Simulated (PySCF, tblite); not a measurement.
# C₅H₁₀AsB: geometry, infrared bands and NMR shifts

Wanted: the infrared bands and NMR shifts of C₅H₁₀AsB (`C#CB[AsH]C(C)C`), by calculation.

The runs use tblite 0.8.0 and PySCF 2.14.0, with density-fitted response routines of our own; the level of theory stands in each step. All values are computed, except where a source is named. Atoms count from 0, in the outputs and in this text.

## Step 1: The starting structure

17 atoms, charge 0, multiplicity 1; geometry from: force field or distance geometry start.

Bonds of the start (Å): C0–C1 1.22, C1–B2 1.52, B2–As3 2.06, As3–C4 2.00, C4–C5 1.53, C4–C6 1.52, C0–H7 1.06, B2–H8 1.18, As3–H9 1.56, C4–H10 1.11, C5–H11 1.11, C5–H12 1.10, C5–H13 1.11, C6–H14 1.11, C6–H15 1.11, C6–H16 1.11.

## Step 2: Optimising the geometry with GFN2-xTB

What the job is given:

```
{"job": {"kind": "relax", "xc": "GFN2-xTB", "basis": "xTB"}, "charge": 0, "multiplicity": 1}
C      3.897200    -0.222300    -0.357400
C      2.794100    -0.306600    -0.872700
B      1.420500    -0.430500    -1.500900
As     0.043400     1.072100    -1.230300
C     -0.980400     0.067000     0.161700
C     -2.395600     0.644700     0.251000
C     -0.263500     0.159300     1.499200
H      4.851600    -0.134100     0.092800
H      1.054500    -1.475800    -1.915700
H     -0.870800     0.520800    -2.367100
H     -1.058600    -1.000500    -0.149000
H     -2.986000     0.082400     1.010800
H     -2.909800     0.558100    -0.716600
H     -2.349800     1.716500     0.540900
H     -0.840100    -0.388100     2.279700
H      0.743100    -0.297000     1.442000
H     -0.156600     1.219300     1.821800
```

Command:

```bash
> OMP_NUM_THREADS=1 python probes_run.py task.json out
```

This one command runs all jobs of the session in turn.

Output:

```text
step      E/eV     max force
  0    -525.11062    1.013
  1    -525.15511    1.648
  2    -525.17636    1.140
  3    -525.19988    0.276
  4    -525.20488    0.211
  5    -525.20892    0.183
  6    -525.21061    0.110
  7    -525.21175    0.083
  8    -525.21266    0.102
  9    -525.21370    0.108
 10    -525.21464    0.088
 11    -525.21548    0.075
 12    -525.21619    0.080
 13    -525.21681    0.077
 14    -525.21736    0.085
 15    -525.21791    0.071
 16    -525.21843    0.072
 17    -525.21887    0.060
 18    -525.21922    0.070
 19    -525.21953    0.074
 20    -525.21984    0.062
 21    -525.22014    0.052
 22    -525.22036    0.039
 23    -525.22053    0.037
 24    -525.22070    0.049
 25    -525.22095    0.063
 26    -525.22128    0.056
 27    -525.22169    0.066
 28    -525.22216    0.060
 29    -525.22270    0.075
 30    -525.22334    0.079
 31    -525.22413    0.098
 32    -525.22515    0.137
 33    -525.22634    0.141
 34    -525.22755    0.110
 35    -525.22885    0.103
 36    -525.23045    0.168
 37    -525.23264    0.204
 38    -525.23528    0.176
 39    -525.23515    0.362
 40    -525.23798    0.281
 41    -525.23923    0.161
 42    -525.24033    0.117
 43    -525.24183    0.141
 44    -525.24506    0.116
 45    -525.24674    0.110
 46    -525.24854    0.103
 47    -525.24988    0.121
 48    -525.25130    0.170
 49    -525.25329    0.130
 50    -525.25590    0.098
 51    -525.25766    0.102
 52    -525.26105    0.193
 53    -525.26402    0.196
 54    -525.26633    0.110
 55    -525.26770    0.117
 56    -525.26895    0.128
 57    -525.27063    0.183
 58    -525.27241    0.134
 59    -525.27351    0.068
 60    -525.27424    0.067
 61    -525.27534    0.110
 62    -525.27739    0.124
 63    -525.27946    0.106
 64    -525.28159    0.109
 65    -525.28371    0.118
 66    -525.28538    0.116
 67    -525.28720    0.145
 68    -525.28851    0.114
 69    -525.28941    0.058
 70    -525.28997    0.050
 71    -525.29042    0.044
 72    -525.29071    0.037
 73    -525.29095    0.034
 74    -525.29117    0.044
 75    -525.29138    0.032
 76    -525.29161    0.035
 77    -525.29187    0.034
 78    -525.29212    0.035
 79    -525.29230    0.048
 80    -525.29242    0.042
 81    -525.29254    0.033
 82    -525.29269    0.028
 83    -525.29284    0.028
 84    -525.29298    0.027
 85    -525.29310    0.023
 86    -525.29325    0.035
 87    -525.29345    0.045
 88    -525.29369    0.048
 89    -525.29396    0.049
 90    -525.29426    0.045
 91    -525.29466    0.048
 92    -525.29527    0.072
 93    -525.29610    0.112
 94    -525.29704    0.144
 95    -525.29801    0.130
 96    -525.29916    0.159
 97    -525.29985    0.272
 98    -525.30180    0.167
 99    -525.30324    0.133
100    -525.30566    0.130
101    -525.30650    0.122
102    -525.30854    0.120
103    -525.30975    0.064
104    -525.31040    0.116
105    -525.31152    0.103
106    -525.31279    0.098
107    -525.31470    0.103
108    -525.31579    0.170
109    -525.31622    0.076
110    -525.31661    0.065
111    -525.31707    0.071
112    -525.31752    0.074
113    -525.31798    0.070
114    -525.31835    0.068
115    -525.31875    0.060
116    -525.31917    0.054
117    -525.31955    0.070
118    -525.31984    0.063
119    -525.32008    0.098
120    -525.32036    0.069
121    -525.32065    0.041
122    -525.32083    0.033
123    -525.32096    0.034
124    -525.32107    0.064
125    -525.32120    0.072
126    -525.32142    0.079
127    -525.32159    0.052
128    -525.32178    0.039
129    -525.32198    0.037
130    -525.32225    0.047
131    -525.32257    0.062
132    -525.32287    0.048
133    -525.32309    0.025
134    -525.32320    0.021
135    -525.32325    0.035
136    -525.32329    0.023
137    -525.32334    0.015
138    -525.32341    0.012
139    -525.32347    0.014
140    -525.32353    0.016
141    -525.32357    0.014
142    -525.32360    0.013
143    -525.32364    0.016
144    -525.32369    0.017
145    -525.32375    0.017
146    -525.32382    0.016
147    -525.32389    0.017
148    -525.32395    0.022
149    -525.32399    0.024
150    -525.32402    0.023
151    -525.32405    0.019
152    -525.32408    0.015
153    -525.32412    0.014
154    -525.32417    0.019
155    -525.32421    0.025
156    -525.32425    0.023
157    -525.32429    0.015
158    -525.32432    0.012
159    -525.32435    0.011
160    -525.32437    0.011
161    -525.32438    0.009
```

Step by step: (not every step is listed)

| step | energy from step 0 (eV) | largest force (eV/Å) |
| --- | --- | --- |
| 0 | 0.0000 | 1.0129 |
| 1 | -0.0445 | 1.6476 |
| 2 | -0.0657 | 1.1397 |
| 3 | -0.0893 | 0.2764 |
| 4 | -0.0943 | 0.2107 |
| 5 | -0.0983 | 0.1828 |
| 6 | -0.1000 | 0.1103 |
| 7 | -0.1011 | 0.0826 |
| 8 | -0.1020 | 0.1020 |
| 22 | -0.1097 | 0.0390 |
| 36 | -0.1198 | 0.1680 |
| 50 | -0.1453 | 0.0977 |
| 64 | -0.1710 | 0.1087 |
| 78 | -0.1815 | 0.0354 |
| 92 | -0.1846 | 0.0717 |
| 106 | -0.2022 | 0.0982 |
| 120 | -0.2097 | 0.0690 |
| 134 | -0.2126 | 0.0212 |
| 148 | -0.2133 | 0.0220 |
| 156 | -0.2136 | 0.0227 |
| 157 | -0.2137 | 0.0146 |
| 158 | -0.2137 | 0.0119 |
| 159 | -0.2137 | 0.0110 |
| 160 | -0.2138 | 0.0108 |
| 161 | -0.2138 | 0.0090 |

Distances of close pairs at the start and the end, largest changes first:

| bond | before (Å) | after (Å) | change (Å) |
| --- | --- | --- | --- |
| B2–As3 | 2.056 | 2.002 | -0.054 |
| As3–H9 | 1.559 | 1.513 | -0.047 |
| C5–H11 | 1.114 | 1.090 | -0.024 |
| C6–H14 | 1.114 | 1.090 | -0.024 |
| As3–C4 | 1.999 | 2.022 | +0.023 |
| C6–H16 | 1.113 | 1.091 | -0.022 |
| C1–B2 | 1.516 | 1.494 | -0.021 |
| C5–H13 | 1.111 | 1.090 | -0.021 |

The end geometry stands in the next job.

## Step 3: Infrared spectrum with GFN2-xTB

What the job is given:

```
{"job": {"kind": "ir", "xc": "GFN2-xTB", "basis": "xTB"}, "charge": 0, "multiplicity": 1}
C      3.040862    -1.047764     0.073588
C      2.356021    -0.601208    -0.816306
B      1.463110    -0.067574    -1.889093
As    -0.135724     1.057319    -1.457512
C     -0.754064     0.140365     0.235107
C     -2.266188     0.255822     0.374876
C     -0.046568     0.769035     1.428374
H      3.649576    -1.437432     0.838673
H      1.749495    -0.273835    -3.010013
H     -1.032780     0.263723    -2.381422
H     -0.483284    -0.920503     0.184781
H     -2.611749    -0.248552     1.277689
H     -2.767326    -0.195418    -0.482489
H     -2.563122     1.303484     0.430691
H     -0.337269     0.279168     2.357943
H      1.035237     0.681939     1.319958
H     -0.303224     1.826577     1.505245
```

Output:

```text
mode    cm-1     km/mol
  1      36.6      0.14
  2      72.8      0.35
  3      91.0      0.01
  4     147.7      0.40
  5     223.1      0.10
  6     233.9      0.10
  7     241.1      0.35
  8     265.1      4.28
  9     268.2      0.76
 10     327.7      1.36
 11     400.8      0.83
 12     523.0      5.10
 13     529.3     29.82
 14     548.4     40.09
 15     644.8     28.37
 16     655.3      5.63
 17     706.7      9.29
 18     744.7    104.60
 19     914.7     13.07
 20     927.3      0.48
 21     937.5      3.04
 22     985.5      2.42
 23    1036.9      2.25
 24    1059.1     56.98
 25    1136.0      1.31
 26    1163.3     16.96
 27    1234.7     23.74
 28    1306.5      0.28
 29    1403.8      6.13
 30    1415.4      1.63
 31    1485.4      0.08
 32    1494.5      3.33
 33    1495.2      1.84
 34    1503.4      3.80
 35    1833.6    754.90
 36    2167.7     13.70
 37    2586.1    147.36
 38    2893.3     36.42
 39    2985.8     21.57
 40    2987.4     19.81
 41    2992.1     40.01
 42    2993.1     86.55
 43    3000.5     31.64
 44    3001.9     41.84
 45    3354.1      0.15
```

Which atoms move in the most intense modes:

| cm⁻¹ | km/mol | atoms |
| --- | --- | --- |
| 548 | 40.1 | H9 37 %, H8 19 %, B2 17 % |
| 745 | 104.6 | H9 78 % |
| 1059 | 57.0 | B2 61 %, H8 17 %, C0 10 % |
| 1834 | 754.9 | H9 99 % |
| 2586 | 147.4 | H8 92 % |
| 2992 | 40.0 | H11 23 %, H15 20 %, H12 18 %, H13 18 % |
| 2993 | 86.5 | H15 30 %, H14 21 %, H13 19 %, H11 18 % |
| 3002 | 41.8 | H14 40 %, H15 17 %, H13 14 %, H16 13 % |

## Step 4: NMR shieldings: PBE0/pcSseg-1

Same as in step 3 but for these lines:

```diff
@@ -1,2 +1,2 @@
-{"job": {"kind": "ir", "xc": "GFN2-xTB", "basis": "xTB"}, "charge": 0, "multiplicity": 1}
+{"job": {"kind": "nmr", "xc": "PBE0", "basis": "pcSseg-1"}, "charge": 0, "multiplicity": 1}
 C      3.040862    -1.047764     0.073588
```

Method: GIAO PBE0/pcSseg-1 NMR shielding, non-relativistic, gas phase.

Output:

```text
coarse grid: 63136 points
cycle   1  E = -2456.3200436007  dE = -2.762e-01  |g| = 7.921e-01  |ddm| = 3.738e+00
cycle   2  E = -2456.2929233590  dE =  2.712e-02  |g| = 7.220e-01  |ddm| = 1.016e+00
cycle   3  E = -2456.3692627153  dE = -7.634e-02  |g| = 2.499e-01  |ddm| = 6.963e-01
cycle   4  E = -2456.3829937462  dE = -1.373e-02  |g| = 9.714e-02  |ddm| = 2.188e-01
cycle   5  E = -2456.3852093509  dE = -2.216e-03  |g| = 2.235e-02  |ddm| = 8.929e-02
cycle   6  E = -2456.3853543287  dE = -1.450e-04  |g| = 5.069e-03  |ddm| = 2.537e-02
cycle   7  E = -2456.3853605400  dE = -6.211e-06  |g| = 1.022e-03  |ddm| = 5.416e-03
final grid: 134048 points
cycle   8  E = -2456.3853865881  dE =  5.023e-08  |g| = 1.292e-03  |ddm| = 3.887e-03
cycle   9  E = -2456.3853860343  dE =  5.538e-07  |g| = 2.017e-03  |ddm| = 3.735e-03
cycle  10  E = -2456.3853870093  dE = -9.749e-07  |g| = 4.499e-04  |ddm| = 1.976e-03
cycle  11  E = -2456.3853870615  dE = -5.224e-08  |g| = 7.462e-05  |ddm| = 3.849e-04
cycle  12  E = -2456.3853870627  dE = -1.202e-09  |g| = 7.878e-06  |ddm| = 6.561e-05
cycle  13  E = -2456.3853870627  dE = -7.731e-12  |g| = 4.842e-06  |ddm| = 1.310e-05
converged SCF energy = -2456.3853870627

GIAO shielding tensors (ppm)
atom      isotropic    diamagn.    paramagn.     s11        s22        s33       span
  0 C       30.787     261.209    -230.422      4.490     22.565     65.305     60.815
  1 C       88.869     256.363    -167.495    -18.552    -13.156    298.315    316.867
  2 B       10.247     193.050    -182.803   -115.228     13.782    132.187    247.415
  3 As    1467.044    2878.557   -1411.512   1206.048   1449.055   1746.030    539.981
  4 C      153.737     246.818     -93.080    131.664    160.405    169.143     37.479
  5 C      159.660     246.873     -87.212    139.570    153.013    186.397     46.828
  6 C      161.451     249.415     -87.964    148.997    151.623    183.733     34.736
  7 H       25.277      33.165      -7.888     23.680     24.232     27.919      4.239
  8 H       22.753      27.107      -4.354     15.290     24.889     28.080     12.790
  9 H       27.776      30.694      -2.917     20.371     24.981     37.977     17.606
 10 H       28.854      34.398      -5.544     25.212     27.845     33.505      8.293
 11 H       30.351      29.824       0.527     25.699     27.402     37.951     12.251
 12 H       30.466      30.352       0.113     25.020     29.040     37.336     12.316
 13 H       30.524      30.353       0.172     26.892     28.778     35.904      9.012
 14 H       30.312      31.604      -1.292     26.419     26.975     37.542     11.123
 15 H       29.351      33.145      -3.794     23.401     28.928     35.724     12.323
 16 H       30.539      31.723      -1.184     26.896     28.816     35.905      9.009
```

Run time: 85 s. Hardware: 1 thread of Arm Neoverse N1, shared host; peak memory 1 GiB.

Shifts follow as δ = σ(reference) − σ, with reference shieldings (ppm) from runs at the same level and on the same kind of geometry: ¹H TMS 31.72, ¹³C TMS 186.9, ¹¹B BF3·OEt2 100.1, ⁷⁵As AsH3 1989. The references are single molecules in the gas phase. Shifts against hydride references such as AlH4− lie on their own scale. Atoms listed in one row are averaged.

| atoms | environment | σ (ppm) | δ (ppm) |
| --- | --- | --- | --- |
| C0 | terminal alkyne carbon | 30.8 | 156.1 |
| C1 | alkyne carbon | 88.9 | 98.1 |
| C4 | sp3 CH bonded to As | 153.7 | 33.2 |
| C5, C6 | methyl carbon | 160.6 | 26.4 |
| H8 | hydrogen on a boron bonded to C, As | 22.75 | 8.96 |
| H7 | hydrogen on a terminal alkyne carbon | 25.28 | 6.44 |
| H9 | hydrogen on an arsenic bonded to C, B | 27.78 | 3.94 |
| H10 | hydrogen on an sp3 CH bonded to As | 28.85 | 2.86 |
| H11, H12, H13, H14, H15, H16 | hydrogen on a methyl carbon | 30.26 | 1.46 |
| B2 | boron bonded to C, As, H | 10.2 | 89.8 |
| As3 | arsenic bonded to C, B, H | 1467 | 522 |

Charges from the same density, by scheme (e):

| atoms | Mulliken | IAO | Hirshfeld | ESP fit |
| --- | --- | --- | --- | --- |
| C0 | -0.22 | -0.18 | -0.06 | -0.31 |
| C1 | -0.06 | -0.12 | -0.11 | -0.18 |
| B2 | 0.26 | -0.09 | 0.09 | 0.38 |
| As3 | -0.10 | 0.26 | 0.11 | -0.28 |
| C4 | -0.49 | -0.23 | -0.05 | 0.46 |
| C5, C6 | -0.21 | -0.41 | -0.13 | -0.52 |

Mayer bond orders: C0–C1 2.45, C1–B2 1.11, B2–As3 1.06, As3–C4 0.96, C4–C5 1.01, C4–C6 1.00.

Orbitals, density, ELF and potential are computed afterwards from the orbital file.

Frontier orbitals at PBE0/pcSseg-1, with the share of their density that lies nearest to each atom:

| orbital | energy (eV) | lies on |
| --- | --- | --- |
| HOMO | -6.99 | As3 52 %; B2 13 %; C0 9 % |
| LUMO | -2.28 | B2 44 %; C0 20 %; H8 9 % |

ELF in a plane through or near 6 of the atoms.

Ten even steps from ' ' (0.00) to '@' (1.00):
```
                                                        
                                                        
                                                        
                              ..::                      
          ....              ++@@@@%%::                  
        **@@@@++..      ....##@@@@@@==                  
        %%@@@@##==--  ..++--**@@@@%%..                  
        ++%%##**##**....++====****..    ..              
      ..++**--::%%%%==    ..**%%**..::++==..            
      ::**##%%##--**++    --++::::%%==++**::            
      ..==**##::##++**    ==**..==%%--::##==..          
        ..--++##@@@@**==----****++++++**++::            
            ..--++..  ##**==--::  ..**##==..            
            ==@@@@%%==**==**%%%%==  ..==--              
          --@@@@@@@@##::--%%@@@@@@                      
          --@@@@@@@@++  ::@@@@@@@@::                    
            --%%%%**      ##@@@@##                      
                            ..                          
                                                        
                                                        
```
The map spans 12.3 Å across and 10.3 Å up, centred on the molecule. Atoms in the plane (x, y in Å): C0 (-3.1, 0.9), C1 (-2.6, -0.2), C4 (0.8, 0.0), C5 (2.3, -0.2), H9 (0.4, -2.6), H14 (1.0, 2.2).

log10 of the density (e/Å³) in the same plane.

Values, 10 rows by 14 columns:
```
-4.0 -4.0 -4.0 -4.0 -4.0 -4.0 -4.0 -4.0 -4.0 -4.0 -4.0 -4.0 -4.0 -4.0
-4.0 -4.0 -4.0 -4.0 -4.0 -4.0 -4.0 -3.4 -3.3 -3.8 -4.0 -4.0 -4.0 -4.0
-4.0 -3.9 -2.6 -2.2 -2.5 -2.9 -2.3 -1.5 -1.1 -2.1 -3.4 -4.0 -4.0 -4.0
-4.0 -3.0 -1.2 -0.4 -1.0 -1.8 -1.1 -0.4  0.1 -1.5 -2.4 -3.2 -4.0 -4.0
-4.0 -2.5 -1.0  0.2  0.2 -0.9 -1.2 -0.2 -0.1 -0.7 -0.9 -1.9 -3.5 -4.0
-4.0 -2.8 -1.4 -0.2  1.7 -0.4 -1.0  0.0  0.4  1.0 -0.1 -1.5 -3.2 -4.0
-4.0 -3.7 -2.3 -1.2 -0.3 -0.3 -0.5 -0.5 -1.0 -0.6 -0.9 -2.1 -3.6 -4.0
-4.0 -4.0 -2.7 -1.2 -0.1 -0.6 -0.9 -0.1 -0.8 -2.0 -2.3 -3.1 -4.0 -4.0
-4.0 -4.0 -3.3 -2.3 -1.7 -2.1 -2.0 -1.4 -1.8 -3.0 -4.0 -4.0 -4.0 -4.0
-4.0 -4.0 -4.0 -3.7 -3.4 -3.5 -3.5 -3.2 -3.4 -4.0 -4.0 -4.0 -4.0 -4.0
```
The map spans 12.3 Å across and 10.3 Å up, centred on the molecule. Atoms in the plane (x, y in Å): C0 (-3.1, 0.9), C1 (-2.6, -0.2), C4 (0.8, 0.0), C5 (2.3, -0.2), H9 (0.4, -2.6), H14 (1.0, 2.2).

On the surface of density 0.002 e/bohr³ the electrostatic potential runs from -0.71 V near As3 to 1.58 V near H7.

## Step 5: What came out

```
                                                               quantity                             value
                              strongest single infrared mode (GFN2-xTB)             1834 cm⁻¹, 755 km/mol
                                           zero-point energy (GFN2-xTB)                     81.4 kcal/mol
¹³C shifts against TMS (PBE0/pcSseg-1, means over atoms taken as alike)       156.1, 98.1, 33.2, 26.4 ppm
 ¹H shifts against TMS (PBE0/pcSseg-1, means over atoms taken as alike)  8.96, 6.44, 3.94, 2.86, 1.46 ppm
                            ¹¹B shifts against BF3·OEt2 (PBE0/pcSseg-1)                          89.8 ppm
                               ⁷⁵As shifts against AsH3 (PBE0/pcSseg-1)                           522 ppm
                                  surface potential, least and greatest                -0.71 V and 1.58 V
```

What this shows: Over 161 steps the energy fell by 0.214 eV; of the close pairs, B2–As3 changed most, 2.056 to 2.002 Å. All 45 modes are real, so the xTB geometry is a minimum. The strongest single mode, at 1834 cm⁻¹, moves mainly H9. GFN2-xTB is a fitted tight-binding method: band positions and strengths are rough. Its intensities can rank the bands wrongly. At PBE0/pcSseg-1: The largest span, 540 ppm, is at As3, where the paramagnetic term is -1412 ppm. At PBE0/pcSseg-1, counted by nearest atom on the grid, the HOMO lies on As3 52 %; B2 13 %, the LUMO on B2 44 %; C0 20 %. Spin-orbit coupling is left out, which matters for shieldings and couplings at and beside the heavy atoms.
